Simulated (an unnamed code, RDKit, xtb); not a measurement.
# C5H7NO2: ranking a sample of isomers, part 2 of 2

A sample of isomers of C5H7NO2 is drawn. Aim: find which of them has the lowest free energy at 298.15 K, then its properties. The sample is small against all isomers, and the most stable one of this formula need not be in it.

xtb, the unnamed code and PySCF; isolated molecules. The steps go on from the part before.

## 9. Last filter: a higher level

Single points at CCSD(T)/def2-SVP + MP2/def2-TZVPP - MP2/def2-SVP on the refined geometries decide the order.

c023a, CCSD(T)/def2-SVP:

input.yaml

```yaml
crystal:
  periodic: [false, false, false]
  atoms:
    - {symbol: C, position_ang: [1.633550, -1.567631, 0.101016]}
    - {symbol: C, position_ang: [1.018577, -0.253913, -0.108532]}
    - {symbol: C, position_ang: [1.608715, 0.846861, 0.796796]}
    - {symbol: C, position_ang: [1.443533, 0.592189, 2.294978]}
    - {symbol: C, position_ang: [0.007772, 0.651130, 2.772048]}
    - {symbol: "N", position_ang: [2.133186, -2.595177, 0.295828]}
    - {symbol: O, position_ang: [-0.959837, 0.838404, 2.073371]}
    - {symbol: O, position_ang: [-0.081946, 0.469034, 4.101696]}
    - {symbol: H, position_ang: [-0.065209, -0.337659, 0.068612]}
    - {symbol: H, position_ang: [1.150484, 0.021520, -1.167751]}
    - {symbol: H, position_ang: [1.115942, 1.794368, 0.529315]}
    - {symbol: H, position_ang: [2.680769, 0.964233, 0.573363]}
    - {symbol: H, position_ang: [1.856120, -0.389492, 2.587072]}
    - {symbol: H, position_ang: [2.014274, 1.330853, 2.882196]}
    - {symbol: H, position_ang: [-1.026536, 0.511492, 4.331356]}
basis:
  gaussian: {orbitals: def2-SVP}
correlation: {method: ccsd_t, frozen_orbitals: {O: 1, "N": 1, C: 1, H: 0}}
```

The run is started by

```
dft run input.yaml --threads 4 --pin off --max-ram 7830MiB --events-out events.jsonl --progress --plain --runs-dir runs
```

Output, shortened:

```text
Warning: RAYON_NUM_THREADS=4 ignored (pool sized by the plan → 4); use --threads N
Functional definition: HF
  name "HF"
[...]
1497 factors; integrals over basis functions are off by at most 1.3e-3 eV
[...]
mean field -10811.37947438 eV, -397.3108674672 hartree, gradient 3.0e-6 eV, S^2 0.000000; 0 other end points of the search recorded, 0 dependent functions left out
8 core orbitals not correlated: weight in the atoms' cores, before any rotation towards them, 1.000 or more for the frozen orbitals, at most 0.000 for the correlated occupied ones
reference -10811.37947438 eV, -397.3108674672 hartree; 22, 22 occupied and 117, 117 virtual orbitals, 1497 factors
second order -32.38771332 eV of doubles, -0.00000000 eV of singles
cycle   1  -32.53877546 eV  change   -1.5e-1 eV  update   1.4e-1
[...]
cycle   9  -33.68552260 eV  change   -1.7e-5 eV  update   2.6e-5
perturbative correction -1.16857238 eV, -0.0429442427 hartree
Total energy: -10846.23356936 eV, -398.5917318327 hartree
```

Run time: 38 s. Hardware: 4 threads of Arm Neoverse V2, shared host; peak memory 1.4 GiB.

## 10. c023a at MP2/def2-TZVPP

input.yaml

```yaml
crystal:
  periodic: [false, false, false]
  atoms:
    - symbol: C
      position_ang: [1.633550, -1.567631, 0.101016]
    - symbol: C
      position_ang: [1.018577, -0.253913, -0.108532]
    - symbol: C
      position_ang: [1.608715, 0.846861, 0.796796]
    - symbol: C
      position_ang: [1.443533, 0.592189, 2.294978]
    - symbol: C
      position_ang: [0.007772, 0.651130, 2.772048]
    - symbol: N
      position_ang: [2.133186, -2.595177, 0.295828]
    - symbol: O
      position_ang: [-0.959837, 0.838404, 2.073371]
    - symbol: O
      position_ang: [-0.081946, 0.469034, 4.101696]
    - symbol: H
      position_ang: [-0.065209, -0.337659, 0.068612]
    - symbol: H
      position_ang: [1.150484, 0.021520, -1.167751]
    - symbol: H
      position_ang: [1.115942, 1.794368, 0.529315]
    - symbol: H
      position_ang: [2.680769, 0.964233, 0.573363]
    - symbol: H
      position_ang: [1.856120, -0.389492, 2.587072]
    - symbol: H
      position_ang: [2.014274, 1.330853, 2.882196]
    - symbol: H
      position_ang: [-1.026536, 0.511492, 4.331356]
basis:
  gaussian:
    orbitals: def2-TZVPP
correlation:
  method: mp2
  frozen_orbitals: {O: 1, "N": 1, C: 1, H: 0}
```

The run is started by

```
dft run input.yaml --threads 4 --pin off --max-ram 7830MiB --events-out events.jsonl --progress --plain --runs-dir runs
```

Output:

```text
Warning: RAYON_NUM_THREADS=4 ignored (pool sized by the plan → 4); use --threads N
Functional definition: HF
  name "HF"
  exchange = exact_x
  correlation = 0
2114 factors; integrals over basis functions are off by at most 1.1e-3 eV
mean field evaluation 1: about -10816.8424 eV, gradient 5.4e1 eV
mean field evaluation 2: about -10817.2975 eV, gradient 5.4e1 eV
mean field evaluation 4: about -10823.7807 eV, gradient 7.1e0 eV
mean field evaluation 8: about -10823.9520 eV, gradient 7.1e-1 eV
mean field evaluation 16: about -10823.9546 eV, gradient 5.8e-6 eV
mean field -10823.95457122 eV, -397.7729937526 hartree, gradient 5.8e-6 eV, S^2 0.000000; 0 other end points of the search recorded, 0 dependent functions left out
8 core orbitals not correlated: weight in the atoms' cores, before any rotation towards them, 1.000 or more for the frozen orbitals, at most 0.000 for the correlated occupied ones
reference -10823.95457122 eV, -397.7729937526 hartree; 22, 22 occupied and 316, 316 virtual orbitals, 2114 factors
second order -39.91676185 eV of doubles, -0.00000000 eV of singles
Total energy: -10863.87133307 eV, -399.2399076940 hartree
```

Run time: 8.7 s. Hardware: 4 threads of Arm Neoverse V2, shared host; peak memory 1.3 GiB.

## 11. c689a at CCSD(T)/def2-SVP

input.yaml

```yaml
crystal:
  periodic: [false, false, false]
  atoms:
    - {symbol: C, position_ang: [-2.769827, -1.871658, -0.804544]}
    - {symbol: C, position_ang: [-2.513853, -0.374237, -0.698034]}
    - {symbol: C, position_ang: [-1.507089, 0.176501, -1.713076]}
    - {symbol: C, position_ang: [-0.174551, 0.268233, -0.932396]}
    - {symbol: C, position_ang: [-1.890205, -0.079897, 0.687985]}
    - {symbol: "N", position_ang: [-0.607021, 0.319704, 0.455423]}
    - {symbol: O, position_ang: [-2.294081, -2.584786, -1.650893]}
    - {symbol: O, position_ang: [-2.434173, -0.214536, 1.762595]}
    - {symbol: H, position_ang: [-3.446796, -2.274002, -0.009743]}
    - {symbol: H, position_ang: [-3.501817, 0.116487, -0.720788]}
    - {symbol: H, position_ang: [-1.420738, -0.475935, -2.592358]}
    - {symbol: H, position_ang: [-1.817169, 1.176773, -2.049178]}
    - {symbol: H, position_ang: [0.405946, 1.164267, -1.204489]}
    - {symbol: H, position_ang: [0.464578, -0.613596, -1.121306]}
    - {symbol: H, position_ang: [0.024624, 0.466112, 1.235497]}
basis:
  gaussian:
    orbitals: def2-SVP
correlation:
  method: ccsd_t
  frozen_orbitals: {O: 1, "N": 1, C: 1, H: 0}
```

The run is started by

```
dft run input.yaml --threads 4 --pin off --max-ram 7830MiB --events-out events.jsonl --progress --plain --runs-dir runs
```

Output, shortened:

```text
Warning: RAYON_NUM_THREADS=4 ignored (pool sized by the plan → 4); use --threads N
Functional definition: HF
  name "HF"
[...]
1492 factors; integrals over basis functions are off by at most 1.3e-3 eV
[...]
mean field -10811.09036002 eV, -397.3002427106 hartree, gradient 2.4e-6 eV, S^2 0.000000; 0 other end points of the search recorded, 0 dependent functions left out
8 core orbitals not correlated: weight in the atoms' cores, before any rotation towards them, 1.000 or more for the frozen orbitals, at most 0.000 for the correlated occupied ones
reference -10811.09036002 eV, -397.3002427106 hartree; 22, 22 occupied and 117, 117 virtual orbitals, 1492 factors
second order -32.36433038 eV of doubles, -0.00000000 eV of singles
cycle   1  -32.57556452 eV  change   -2.1e-1 eV  update   1.5e-1
[...]
cycle  10  -33.70284049 eV  change   -4.4e-5 eV  update   3.4e-5
perturbative correction -1.18213429 eV, -0.0434426338 hartree
Total energy: -10845.97533480 eV, -398.5822418877 hartree
```

It took 39 s on 4 threads of Arm Neoverse V2, shared host; peak memory 1.4 GiB.

For c635a the log finds that unrestricted Hartree-Fock orbitals lie lower, a sign to watch the closed-shell reference there.

## 12. The ranking

Energies in kcal/mol from c023a; G adds the thermal terms to the CCSD(T)/def2-SVP + MP2/def2-TZVPP - MP2/def2-SVP energy. The columns left of the relaxed level are at the tight-binding geometries.

```csv
label,SMILES,spin,GFN2-xTB,HF/STO-3G,r2SCAN-D4/def2-SVP,B3LYP/def2-SVP,HF/def2-SVP,MP2/def2-SVP,CCSD(T)/def2-SVP + MP2/def2-TZVPP - MP2/def2-SVP,G,share at equilibrium,T1
c023a,N#CCCCC(=O)O,singlet,0.0,0.0,0.0,0.0,0.0,0.0,0.0,0.0,100.0 %,0.014
c689a,O=C[C@@H]1CCNC1=O,singlet,-15.7,0.6,-3.0,1.0,6.7,7.2,7.3,9.1,< 0.1 %,0.015
c635a,C=C(C(C)=O)C(N)=O,singlet,8.2,39.4,1.5,3.4,11.2,14.4,10.5,10.4,< 0.1 %,0.017
```

Lowest found: c023a, `N#CCCCC(=O)O`, a singlet. Bond lengths: C1–C2 1.466 Å, C2–C3 1.543 Å, C3–C4 1.529 Å, C4–C5 1.514 Å, C1–N6 1.159 Å, C5–O7 1.208 Å, C5–O8 1.345 Å, C2–H9 1.101 Å, C2–H10 1.102 Å, C3–H11 1.101 Å, C3–H12 1.101 Å, C4–H13 1.104 Å, C4–H14 1.103 Å, O8–H15 0.973 Å. Some angles: C1–C2–C3 113.3°, C2–C1–N6 178.3°, C2–C3–C4 114.5°, C3–C4–C5 113.9°, C4–C5–O7 125.7°, C4–C5–O8 111.7°, O7–C5–O8 122.6°, C1–C2–H9 108.8°, C1–C2–H10 108.1°, C3–C2–H9 109.7°.

```xyz
15

C     1.6336   -1.5676    0.1010
C     1.0186   -0.2539   -0.1085
C     1.6087    0.8469    0.7968
C     1.4435    0.5922    2.2950
C     0.0078    0.6511    2.7720
N     2.1332   -2.5952    0.2958
O    -0.9598    0.8384    2.0734
O    -0.0819    0.4690    4.1017
H    -0.0652   -0.3377    0.0686
H     1.1505    0.0215   -1.1678
H     1.1159    1.7944    0.5293
H     2.6808    0.9642    0.5734
H     1.8561   -0.3895    2.5871
H     2.0143    1.3309    2.8822
H    -1.0265    0.5115    4.3314
```

## 13. Results

This closing draws on all 2 parts.

| quantity | value |
| --- | --- |
| lowest structure found | N#CCCCC(=O)O, singlet |
| next finalist | O=C[C@@H]1CCNC1=O, singlet, 9.1 kcal/mol higher in G |
| share at equilibrium, among the finalists | 100.0 % |
| funnel | 43 starts, 42 minima at GFN2-xTB, 17 screening runs, 6 relaxed, 3 ranked |

In words: The lowest structure found is `N#CCCCC(=O)O`. The margin of 9.1 kcal/mol over the next finalist is beyond the usual error of the last level; it says nothing of structures that weren't ranked. B3LYP/def2-SVP, HF/def2-SVP and MP2/def2-SVP already put its bonding pattern lowest among the structures in one piece; GFN2-xTB and r2SCAN-D4/def2-SVP favour the singlet O=C[C@@H]1CCNC1=O; HF/STO-3G favours the singlet N#CC[C@@H]1COCO1 (c064a, not a finalist). 7 minima inside the window were never screened. The search is not exhaustive (a finite list of starts, one conformer a finalist), so a lower isomer can't be ruled out. Only 14 drawn patterns were tried, so whole families of isomers are missing, and the result ranks this sample alone.
